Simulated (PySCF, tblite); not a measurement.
# C5H9NS: diradical character, part 2 of 4

tblite 0.8.0 and PySCF 2.14.0. Atoms count from 0.

## Step 7: Diradical character (C₅H₉NS (triplet)): HF/def2-SVP, geometry of multiplicity 1

The job: settings as JSON, then the geometry in Å.

```
{"job": {"kind": "bs", "xc": "HF", "basis": "def2-SVP", "rks": true, "grid": 1}, "charge": 0, "high_spin_multiplicity": 3}
C      2.678292    -0.892444     0.425753
N      2.002028     0.318999     0.079478
C      0.731043     0.298660    -0.010533
C      0.001141     1.502555    -0.365296
C     -1.324595     1.724441    -0.510844
S     -2.786831     0.806153    -0.364794
C     -2.342645    -0.874675     0.098258
H      2.006378    -1.759244     0.597633
H      3.282897    -0.734901     1.335126
H      3.394003    -1.159888    -0.370406
H      0.169562    -0.634544     0.177683
H      0.654989     2.362281    -0.541928
H     -1.619859     2.742102    -0.792719
H     -1.835646    -0.909155     1.072519
H     -3.298314    -1.411342     0.177906
H     -1.727641    -1.361106    -0.671560
```

With the program's defaults for keys left out, this is: HF/def2-SVP high-spin, broken-symmetry and restricted single points, gas phase.

The log of the run:

```text
high-spin state, multiplicity 3
final grid: 127128 points
cycle   1  E = -645.9550038888  dE =  1.438e+00  |g| = 3.902e-01  |ddm| = 2.949e+00
cycle   2  E = -646.0588781851  dE = -1.039e-01  |g| = 2.025e-01  |ddm| = 6.720e-01
cycle   3  E = -646.0831251549  dE = -2.425e-02  |g| = 8.270e-02  |ddm| = 3.091e-01
cycle   4  E = -646.0926922182  dE = -9.567e-03  |g| = 4.274e-02  |ddm| = 1.633e-01
cycle   5  E = -646.0967126399  dE = -4.020e-03  |g| = 3.091e-02  |ddm| = 9.391e-02
cycle   6  E = -646.1013290295  dE = -4.616e-03  |g| = 1.966e-02  |ddm| = 1.577e-01
cycle   7  E = -646.1033582923  dE = -2.029e-03  |g| = 1.238e-02  |ddm| = 1.145e-01
cycle   8  E = -646.1042557478  dE = -8.975e-04  |g| = 7.194e-03  |ddm| = 8.695e-02
cycle   9  E = -646.1045588219  dE = -3.031e-04  |g| = 3.546e-03  |ddm| = 5.274e-02
cycle  10  E = -646.1046362211  dE = -7.740e-05  |g| = 1.605e-03  |ddm| = 2.943e-02
cycle  11  E = -646.1046479429  dE = -1.172e-05  |g| = 6.404e-04  |ddm| = 1.008e-02
cycle  12  E = -646.1046495474  dE = -1.604e-06  |g| = 2.508e-04  |ddm| = 4.428e-03
cycle  13  E = -646.1046497114  dE = -1.640e-07  |g| = 1.370e-04  |ddm| = 9.148e-04
cycle  14  E = -646.1046497580  dE = -4.651e-08  |g| = 6.292e-05  |ddm| = 5.230e-04
cycle  15  E = -646.1046497691  dE = -1.114e-08  |g| = 3.113e-05  |ddm| = 2.731e-04
cycle  16  E = -646.1046497714  dE = -2.269e-09  |g| = 1.492e-05  |ddm| = 1.324e-04
converged SCF energy = -646.1046497714

broken-symmetry state, M_S = 0, start: spins of the second site flipped
final grid: 59584 points
cycle   1  E = -646.1603713601  dE = -8.931e-02  |g| = 9.689e-02  |ddm| = 4.749e-01
cycle   2  E = -646.1833258330  dE = -2.295e-02  |g| = 5.653e-02  |ddm| = 2.197e-01
cycle   3  E = -646.1947433009  dE = -1.142e-02  |g| = 2.389e-02  |ddm| = 2.182e-01
cycle   4  E = -646.1963331893  dE = -1.590e-03  |g| = 1.319e-02  |ddm| = 7.736e-02
cycle   5  E = -646.1968221212  dE = -4.889e-04  |g| = 7.652e-03  |ddm| = 4.110e-02
cycle   6  E = -646.1970811934  dE = -2.591e-04  |g| = 4.084e-03  |ddm| = 3.666e-02
cycle   7  E = -646.1971493483  dE = -6.815e-05  |g| = 2.270e-03  |ddm| = 1.884e-02
cycle   8  E = -646.1971751633  dE = -2.581e-05  |g| = 1.144e-03  |ddm| = 1.625e-02
cycle   9  E = -646.1971792592  dE = -4.096e-06  |g| = 6.573e-04  |ddm| = 4.672e-03
cycle  10  E = -646.1971806978  dE = -1.439e-06  |g| = 4.921e-04  |ddm| = 2.150e-03
cycle  11  E = -646.1971819054  dE = -1.208e-06  |g| = 3.237e-04  |ddm| = 2.190e-03
cycle  12  E = -646.1971826925  dE = -7.871e-07  |g| = 2.007e-04  |ddm| = 2.129e-03
cycle  13  E = -646.1971830646  dE = -3.721e-07  |g| = 8.866e-05  |ddm| = 2.022e-03
cycle  14  E = -646.1971831136  dE = -4.897e-08  |g| = 3.979e-05  |ddm| = 7.414e-04
cycle  15  E = -646.1971831190  dE = -5.474e-09  |g| = 1.793e-05  |ddm| = 2.326e-04
converged SCF energy = -646.1971831190

<S^2> high spin = 2.1746, broken symmetry = 0.4348
E(HS) - E(BS) = 20308.72 cm-1
J_noodleman = -20308.72 cm-1
J_unprojected = -10154.36 cm-1
J_yamaguchi = -11673.17 cm-1

restricted closed-shell singlet
final grid: 59584 points
cycle   1  E = -646.1870500134  dE = -3.190e-02  |g| = 9.413e-02  |ddm| = 3.648e-01
cycle   2  E = -646.1917857439  dE = -4.736e-03  |g| = 4.868e-02  |ddm| = 1.715e-01
cycle   3  E = -646.1927681269  dE = -9.824e-04  |g| = 2.008e-02  |ddm| = 5.905e-02
cycle   4  E = -646.1930698072  dE = -3.017e-04  |g| = 3.952e-03  |ddm| = 5.433e-02
cycle   5  E = -646.1930775834  dE = -7.776e-06  |g| = 1.678e-03  |ddm| = 7.022e-03
cycle   6  E = -646.1930791954  dE = -1.612e-06  |g| = 5.715e-04  |ddm| = 4.160e-03
cycle   7  E = -646.1930793656  dE = -1.702e-07  |g| = 2.126e-04  |ddm| = 1.259e-03
cycle   8  E = -646.1930793949  dE = -2.933e-08  |g| = 5.840e-05  |ddm| = 6.327e-04
cycle   9  E = -646.1930793968  dE = -1.861e-09  |g| = 1.867e-05  |ddm| = 1.331e-04
converged SCF energy = -646.1930793968
```

Run time: 9.2 s. Hardware: 1 thread of Arm Neoverse V1, shared host; peak memory 0.41 GiB.

The high-spin determinant is itself spin-contaminated (⟨S²⟩ 2.17 against 2.00), which the projection doesn't allow for.

J and the spin gap of this run are not to be taken as properties: the broken-symmetry state has ⟨S²⟩ 0.43 where antiparallel sites give about 1.0, so the electrons meant to stay apart are largely paired.

Key values:

```
                   quantity           value
closed shell less high spin  -55.5 kcal/mol
```

## Step 8: Diradical character (C5H9NS (triplet)): M06/def2-SVP, geometry of multiplicity 1

The job, as its differences from that of step 7:

```diff
@@ -1,2 +1,2 @@
-{"job": {"kind": "bs", "xc": "HF", "basis": "def2-SVP", "rks": true, "grid": 1}, "charge": 0, "high_spin_multiplicity": 3}
+{"job": {"kind": "bs", "xc": "M06", "basis": "def2-SVP", "rks": true, "grid": 2}, "charge": 0, "high_spin_multiplicity": 3}
 C      2.678292    -0.892444     0.425753
```

Method: M06/def2-SVP high-spin, broken-symmetry and restricted single points, gas phase.

The log of the run:

```text
high-spin state, multiplicity 3
final grid: 127128 points
cycle   1  E = -648.2031204655  dE = -5.313e-02  |g| = 9.367e-02  |ddm| = 7.287e-01
cycle   2  E = -648.2051302025  dE = -2.010e-03  |g| = 9.993e-02  |ddm| = 2.622e-01
cycle   3  E = -648.2111355210  dE = -6.005e-03  |g| = 2.722e-02  |ddm| = 1.440e-01
cycle   4  E = -648.2118435066  dE = -7.080e-04  |g| = 1.867e-02  |ddm| = 6.985e-02
cycle   5  E = -648.2122587110  dE = -4.152e-04  |g| = 9.992e-03  |ddm| = 4.492e-02
cycle   6  E = -648.2123587780  dE = -1.001e-04  |g| = 4.201e-03  |ddm| = 2.578e-02
cycle   7  E = -648.2123965305  dE = -3.775e-05  |g| = 2.326e-03  |ddm| = 1.622e-02
cycle   8  E = -648.2124061827  dE = -9.652e-06  |g| = 1.005e-03  |ddm| = 7.887e-03
cycle   9  E = -648.2124110498  dE = -4.867e-06  |g| = 6.333e-04  |ddm| = 7.254e-03
cycle  10  E = -648.2124123223  dE = -1.272e-06  |g| = 2.766e-04  |ddm| = 4.223e-03
cycle  11  E = -648.2124125042  dE = -1.819e-07  |g| = 1.322e-04  |ddm| = 1.621e-03
cycle  12  E = -648.2124125282  dE = -2.402e-08  |g| = 2.847e-05  |ddm| = 6.026e-04
cycle  13  E = -648.2124125291  dE = -9.281e-10  |g| = 1.902e-05  |ddm| = 1.078e-04
converged SCF energy = -648.2124125291

broken-symmetry state, M_S = 0, start: spins of the second site flipped
final grid: 127128 points
cycle   1  E = -648.3040915722  dE = -9.928e-02  |g| = 7.637e-02  |ddm| = 8.312e-01
cycle   2  E = -648.3142343496  dE = -1.014e-02  |g| = 7.110e-02  |ddm| = 2.802e-01
cycle   3  E = -648.3184181304  dE = -4.184e-03  |g| = 2.715e-02  |ddm| = 1.125e-01
cycle   4  E = -648.3207370955  dE = -2.319e-03  |g| = 1.933e-02  |ddm| = 9.998e-02
cycle   5  E = -648.3218497024  dE = -1.113e-03  |g| = 1.272e-02  |ddm| = 7.119e-02
cycle   6  E = -648.3225296391  dE = -6.799e-04  |g| = 9.913e-03  |ddm| = 7.105e-02
cycle   7  E = -648.3227308028  dE = -2.012e-04  |g| = 4.074e-03  |ddm| = 3.823e-02
cycle   8  E = -648.3227671592  dE = -3.636e-05  |g| = 2.012e-03  |ddm| = 1.841e-02
cycle   9  E = -648.3227711464  dE = -3.987e-06  |g| = 8.602e-04  |ddm| = 4.807e-03
cycle  10  E = -648.3227720480  dE = -9.016e-07  |g| = 3.296e-04  |ddm| = 2.226e-03
cycle  11  E = -648.3227722648  dE = -2.168e-07  |g| = 1.782e-04  |ddm| = 1.048e-03
cycle  12  E = -648.3227723367  dE = -7.185e-08  |g| = 8.457e-05  |ddm| = 5.640e-04
cycle  13  E = -648.3227723515  dE = -1.487e-08  |g| = 3.990e-05  |ddm| = 2.818e-04
cycle  14  E = -648.3227723534  dE = -1.853e-09  |g| = 1.411e-05  |ddm| = 1.112e-04
converged SCF energy = -648.3227723534

<S^2> high spin = 2.0146, broken symmetry = 0.0000
E(HS) - E(BS) = 24221.18 cm-1
J_noodleman = -24221.18 cm-1
J_unprojected = -12110.59 cm-1
J_yamaguchi = -12023.09 cm-1

restricted closed-shell singlet
final grid: 127128 points
cycle   1  E = -648.3155860106  dE = -6.516e-04  |g| = 1.681e-01  |ddm| = 3.304e-01
cycle   2  E = -648.3050864153  dE =  1.050e-02  |g| = 2.617e-01  |ddm| = 3.959e-01
cycle   3  E = -648.3224878106  dE = -1.740e-02  |g| = 3.129e-02  |ddm| = 2.515e-01
cycle   4  E = -648.3227656410  dE = -2.778e-04  |g| = 5.067e-03  |ddm| = 4.551e-02
cycle   5  E = -648.3227695030  dE = -3.862e-06  |g| = 3.392e-03  |ddm| = 7.965e-03
cycle   6  E = -648.3227721148  dE = -2.612e-06  |g| = 9.141e-04  |ddm| = 4.075e-03
cycle   7  E = -648.3227723180  dE = -2.032e-07  |g| = 3.475e-04  |ddm| = 1.506e-03
cycle   8  E = -648.3227723521  dE = -3.414e-08  |g| = 7.521e-05  |ddm| = 4.664e-04
cycle   9  E = -648.3227723537  dE = -1.546e-09  |g| = 2.128e-05  |ddm| = 1.292e-04
converged SCF energy = -648.3227723537
```

It took 87 s on 1 thread of Arm Neoverse V1, shared host; peak memory 0.6 GiB.

The broken-symmetry state collapsed to a closed shell, so its J has no meaning.

Key values:

```
                   quantity           value
closed shell less high spin  -69.3 kcal/mol
```

## Step 9: Diradical character (C₅H₉NS (triplet)): CAM-B3LYP/def2-SVP, geometry of multiplicity 1

The job, as its differences from that of step 8:

```diff
@@ -1,2 +1,2 @@
-{"job": {"kind": "bs", "xc": "M06", "basis": "def2-SVP", "rks": true, "grid": 2}, "charge": 0, "high_spin_multiplicity": 3}
+{"job": {"kind": "bs", "xc": "CAM-B3LYP", "basis": "def2-SVP", "rks": true, "grid": 1}, "charge": 0, "high_spin_multiplicity": 3}
 C      2.678292    -0.892444     0.425753
```

With the program's defaults for keys left out, this is: CAM-B3LYP/def2-SVP high-spin, broken-symmetry and restricted single points, gas phase.

The log of the run:

```text
high-spin state, multiplicity 3
final grid: 59584 points
cycle   1  E = -648.2767317742  dE = -3.488e-02  |g| = 7.870e-02  |ddm| = 5.660e-01
cycle   2  E = -648.2812238300  dE = -4.492e-03  |g| = 5.974e-02  |ddm| = 1.914e-01
cycle   3  E = -648.2838409909  dE = -2.617e-03  |g| = 2.017e-02  |ddm| = 7.714e-02
cycle   4  E = -648.2848749808  dE = -1.034e-03  |g| = 1.272e-02  |ddm| = 7.580e-02
cycle   5  E = -648.2852950721  dE = -4.201e-04  |g| = 5.865e-03  |ddm| = 4.937e-02
cycle   6  E = -648.2853798258  dE = -8.475e-05  |g| = 3.642e-03  |ddm| = 2.435e-02
cycle   7  E = -648.2854167626  dE = -3.694e-05  |g| = 1.655e-03  |ddm| = 1.588e-02
cycle   8  E = -648.2854301406  dE = -1.338e-05  |g| = 1.151e-03  |ddm| = 8.859e-03
cycle   9  E = -648.2854416881  dE = -1.155e-05  |g| = 6.460e-04  |ddm| = 1.283e-02
cycle  10  E = -648.2854437396  dE = -2.051e-06  |g| = 2.853e-04  |ddm| = 5.326e-03
cycle  11  E = -648.2854441218  dE = -3.822e-07  |g| = 1.458e-04  |ddm| = 2.237e-03
cycle  12  E = -648.2854441910  dE = -6.921e-08  |g| = 9.268e-05  |ddm| = 8.600e-04
cycle  13  E = -648.2854442119  dE = -2.086e-08  |g| = 2.923e-05  |ddm| = 5.582e-04
cycle  14  E = -648.2854442128  dE = -8.772e-10  |g| = 2.202e-05  |ddm| = 6.440e-05
converged SCF energy = -648.2854442128

broken-symmetry state, M_S = 0, start: spins of the second site flipped
final grid: 59584 points
cycle   1  E = -648.3624869918  dE = -8.536e-02  |g| = 7.662e-02  |ddm| = 6.102e-01
cycle   2  E = -648.3811457075  dE = -1.866e-02  |g| = 5.063e-02  |ddm| = 2.642e-01
cycle   3  E = -648.3867394917  dE = -5.594e-03  |g| = 3.637e-02  |ddm| = 1.203e-01
cycle   4  E = -648.3923412532  dE = -5.602e-03  |g| = 2.018e-02  |ddm| = 1.708e-01
cycle   5  E = -648.3941020925  dE = -1.761e-03  |g| = 1.564e-02  |ddm| = 8.396e-02
cycle   6  E = -648.3955457338  dE = -1.444e-03  |g| = 9.933e-03  |ddm| = 9.346e-02
cycle   7  E = -648.3962174775  dE = -6.717e-04  |g| = 6.894e-03  |ddm| = 7.631e-02
cycle   8  E = -648.3964276379  dE = -2.102e-04  |g| = 2.211e-03  |ddm| = 4.885e-02
cycle   9  E = -648.3964576828  dE = -3.004e-05  |g| = 1.162e-03  |ddm| = 1.840e-02
cycle  10  E = -648.3964626898  dE = -5.007e-06  |g| = 5.752e-04  |ddm| = 7.327e-03
cycle  11  E = -648.3964638362  dE = -1.146e-06  |g| = 3.380e-04  |ddm| = 2.404e-03
cycle  12  E = -648.3964642166  dE = -3.804e-07  |g| = 1.858e-04  |ddm| = 1.305e-03
cycle  13  E = -648.3964643265  dE = -1.099e-07  |g| = 1.113e-04  |ddm| = 8.781e-04
cycle  14  E = -648.3964643389  dE = -1.236e-08  |g| = 5.563e-05  |ddm| = 2.752e-04
cycle  15  E = -648.3964643415  dE = -2.646e-09  |g| = 2.543e-05  |ddm| = 1.668e-04
converged SCF energy = -648.3964643415

<S^2> high spin = 2.0215, broken symmetry = 0.0000
E(HS) - E(BS) = 24366.10 cm-1
J_noodleman = -24366.10 cm-1
J_unprojected = -12183.05 cm-1
J_yamaguchi = -12053.30 cm-1

restricted closed-shell singlet
final grid: 59584 points
cycle   1  E = -648.3926256114  dE = -8.138e-03  |g| = 1.122e-01  |ddm| = 3.045e-01
cycle   2  E = -648.3922788243  dE =  3.468e-04  |g| = 1.307e-01  |ddm| = 2.216e-01
cycle   3  E = -648.3963716170  dE = -4.093e-03  |g| = 1.450e-02  |ddm| = 1.112e-01
cycle   4  E = -648.3964448114  dE = -7.319e-05  |g| = 4.416e-03  |ddm| = 2.403e-02
cycle   5  E = -648.3964634410  dE = -1.863e-05  |g| = 1.655e-03  |ddm| = 1.459e-02
cycle   6  E = -648.3964642197  dE = -7.787e-07  |g| = 6.529e-04  |ddm| = 2.477e-03
cycle   7  E = -648.3964643269  dE = -1.072e-07  |g| = 1.769e-04  |ddm| = 9.123e-04
cycle   8  E = -648.3964643405  dE = -1.360e-08  |g| = 8.249e-05  |ddm| = 3.796e-04
cycle   9  E = -648.3964643426  dE = -2.104e-09  |g| = 1.969e-05  |ddm| = 1.839e-04
converged SCF energy = -648.3964643426
```

Run time: 40 s. Hardware: 1 thread of Arm Neoverse V1, shared host; peak memory 0.67 GiB.

The broken-symmetry state collapsed to a closed shell, so its J has no meaning.

From this job:

```
                   quantity           value
closed shell less high spin  -69.7 kcal/mol
```

## Step 10: Diradical character (C5H9NS (triplet)): CASSCF and SC-NEVPT2/def2-SVP (2,2), geometry of multiplicity 1

The job, as its differences from that of step 9:

```diff
@@ -1,2 +1,2 @@
-{"job": {"kind": "bs", "xc": "CAM-B3LYP", "basis": "def2-SVP", "rks": true, "grid": 1}, "charge": 0, "high_spin_multiplicity": 3}
+{"job": {"kind": "cas", "basis": "def2-SVP", "active": "magnetic", "xc": "LDA"}, "charge": 0, "high_spin_multiplicity": 3}
 C      2.678292    -0.892444     0.425753
```

Level: CASSCF and SC-NEVPT2/def2-SVP spin states, gas phase.

The log of the run:

```text
start orbitals: natural orbitals of the high-spin LDA determinant (converged)
active space: 2 electrons in 2 orbitals, 30 closed; orbitals optimised for multiplicities 3 1
macro   0  E = -646.0584180942  dE =  0.000e+00  |g| = 1.484e+00
macro   1  E = -646.1305003130  dE = -7.208e-02  |g| = 2.245e-01
macro   2  E = -646.1370217464  dE = -6.521e-03  |g| = 1.319e-01
macro   3  E = -646.1386715439  dE = -1.650e-03  |g| = 6.499e-02
macro   4  E = -646.1400000241  dE = -1.328e-03  |g| = 5.699e-02
macro   5  E = -646.1407472629  dE = -7.472e-04  |g| = 5.271e-02
macro   6  E = -646.1418404145  dE = -1.093e-03  |g| = 4.690e-02
macro   7  E = -646.1427365376  dE = -8.961e-04  |g| = 7.306e-02
macro   8  E = -646.1438139008  dE = -1.077e-03  |g| = 5.488e-02
macro   9  E = -646.1444954739  dE = -6.816e-04  |g| = 2.853e-02
macro  10  E = -646.1445531136  dE = -5.764e-05  |g| = 6.679e-03
macro  11  E = -646.1445608701  dE = -7.756e-06  |g| = 2.766e-03
macro  12  E = -646.1445616922  dE = -8.221e-07  |g| = 9.285e-04
macro  13  E = -646.1445617901  dE = -9.793e-08  |g| = 3.678e-04
macro  14  E = -646.1445618108  dE = -2.069e-08  |g| = 2.323e-04
CASSCF converged, mean energy = -646.1445618108
2S+1 = 3  root 0  E(CAS) = -646.07687429  E(NEVPT2) = -647.03234489  occupations 1.000 1.000
2S+1 = 1  root 0  E(CAS) = -646.21224933  E(NEVPT2) = -647.17420518  occupations 1.912 0.088
2S+1 = 1  root 1  E(CAS) = -645.87817796  E(NEVPT2) = -646.96002380  occupations 1.209 0.791
2S+1 = 1  root 2  E(CAS) = -645.71811940  E(NEVPT2) = -646.81364766  occupations 1.922 0.078
D(spin-spin) = -0.3049 cm-1, E/D = 0.066
D(spin-orbit) = 0.0000 cm-1, D(total) = -0.3049 cm-1, E/D = 0.066
```

It took 27 s on 1 thread of Arm Neoverse V1, shared host; peak memory 0.6 GiB.

Key values:

```
                   quantity           value
low less high spin (NEVPT2)  -89.0 kcal/mol
         diradical index y0            0.09
               zero-field D     -0.305 cm⁻¹
```

## Step 11: Diradical character (C₅H₉NS (triplet)): CASSCF and SC-NEVPT2/def2-SVP, X2C (4,4), geometry of multiplicity 1

The job, as its differences from that of step 10:

```diff
@@ -1,2 +1,2 @@
-{"job": {"kind": "cas", "basis": "def2-SVP", "active": "magnetic", "xc": "LDA"}, "charge": 0, "high_spin_multiplicity": 3}
+{"job": {"kind": "cas", "basis": "def2-SVP", "active": "natural", "max": 8, "x2c": true}, "charge": 0, "high_spin_multiplicity": 3}
 C      2.678292    -0.892444     0.425753
```

Level: CASSCF and SC-NEVPT2/def2-SVP spin states, scalar X2C, gas phase.

The log of the run:

```text
start orbitals: natural orbitals of the high-spin HF determinant (converged)
active space: 4 electrons in 4 orbitals, 29 closed; orbitals optimised for multiplicities 3 1
macro   0  E = -647.2419571094  dE =  0.000e+00  |g| = 1.406e-01
macro   1  E = -647.2452462697  dE = -3.289e-03  |g| = 4.095e-02
macro   2  E = -647.2456736382  dE = -4.274e-04  |g| = 1.225e-02
macro   3  E = -647.2457382329  dE = -6.459e-05  |g| = 7.555e-03
macro   4  E = -647.2457666338  dE = -2.840e-05  |g| = 3.603e-03
macro   5  E = -647.2457693343  dE = -2.701e-06  |g| = 1.402e-03
macro   6  E = -647.2457697948  dE = -4.605e-07  |g| = 3.280e-04
macro   7  E = -647.2457698157  dE = -2.095e-08  |g| = 1.125e-04
CASSCF converged, mean energy = -647.2457698157
2S+1 = 3  root 0  E(CAS) = -647.18336708  E(NEVPT2) = -648.10530327  occupations 1.877 1.057 0.944 0.122
2S+1 = 3  root 1  E(CAS) = -647.10362914  E(NEVPT2) = -648.02284663  occupations 1.621 1.291 0.713 0.374
2S+1 = 1  root 0  E(CAS) = -647.30817256  E(NEVPT2) = -648.23526878  occupations 1.933 1.874 0.129 0.063
2S+1 = 1  root 1  E(CAS) = -647.04285159  E(NEVPT2) = -647.97083147  occupations 1.608 1.072 1.021 0.299
2S+1 = 1  root 2  E(CAS) = -646.98203861  E(NEVPT2) = -648.03408809  occupations 1.964 1.245 0.748 0.043
D(spin-spin) = -0.2790 cm-1, E/D = 0.050
D(spin-orbit) = -0.0000 cm-1, D(total) = -0.2790 cm-1, E/D = 0.050
```

Run time: 15 s. Hardware: 1 thread of Arm Neoverse V1, shared host; peak memory 0.6 GiB.

In short:

```
                   quantity           value
low less high spin (NEVPT2)  -81.6 kcal/mol
         diradical index y0            0.13
               zero-field D     -0.279 cm⁻¹
```

## Step 12: Diradical character (C₅H₉NS (triplet)): CAM-B3LYP/def2-SVP, other SCF options, geometry of multiplicity 1

The job, as its differences from that of step 11:

```diff
@@ -1,2 +1,2 @@
-{"job": {"kind": "cas", "basis": "def2-SVP", "active": "natural", "max": 8, "x2c": true}, "charge": 0, "high_spin_multiplicity": 3}
+{"job": {"kind": "bs", "xc": "CAM-B3LYP", "basis": "def2-SVP", "rks": true, "grid": 1, "scf": {"conv": 0.01, "max_cycle": 88}}, "charge": 0, "high_spin_multiplicity": 3}
 C      2.678292    -0.892444     0.425753
```

Method: CAM-B3LYP/def2-SVP high-spin, broken-symmetry and restricted single points, gas phase.

The log of the run:

```text
high-spin state, multiplicity 3
final grid: 59584 points
cycle   1  E = -648.2202808363  dE =  9.876e-01  |g| = 2.935e-01  |ddm| = 3.020e+00
cycle   2  E = -648.2028682486  dE =  1.741e-02  |g| = 3.964e-01  |ddm| = 1.029e+00
cycle   3  E = -648.2812307724  dE = -7.836e-02  |g| = 5.636e-02  |ddm| = 5.886e-01
cycle   4  E = -648.2831481597  dE = -1.917e-03  |g| = 4.565e-02  |ddm| = 1.208e-01
converged SCF energy = -648.2831481597

broken-symmetry state, M_S = 0, start: spins of the second site flipped
final grid: 59584 points
cycle   1  E = -648.3610281287  dE = -8.534e-02  |g| = 9.909e-02  |ddm| = 6.335e-01
cycle   2  E = -648.3775446698  dE = -1.652e-02  |g| = 1.009e-01  |ddm| = 3.155e-01
cycle   3  E = -648.3857469045  dE = -8.202e-03  |g| = 3.412e-02  |ddm| = 1.370e-01
converged SCF energy = -648.3857469045

<S^2> high spin = 2.0079, broken symmetry = 0.3073
E(HS) - E(BS) = 22517.82 cm-1
J_noodleman = -22517.82 cm-1
J_unprojected = -11258.91 cm-1
J_yamaguchi = -13241.23 cm-1

restricted closed-shell singlet
final grid: 59584 points
cycle   1  E = -648.3926486652  dE = -6.653e-03  |g| = 1.142e-01  |ddm| = 3.260e-01
cycle   2  E = -648.3929111799  dE = -2.625e-04  |g| = 1.222e-01  |ddm| = 2.096e-01
cycle   3  E = -648.3963587481  dE = -3.448e-03  |g| = 1.703e-02  |ddm| = 1.052e-01
converged SCF energy = -648.3963587481
```

It took 19 s on 1 thread of Arm Neoverse V1, shared host; peak memory 0.6 GiB.

What is wrong: the input is at fault (SCF threshold too loose), so its values are no properties of the molecule.

(Continued in part 3 of 4.)
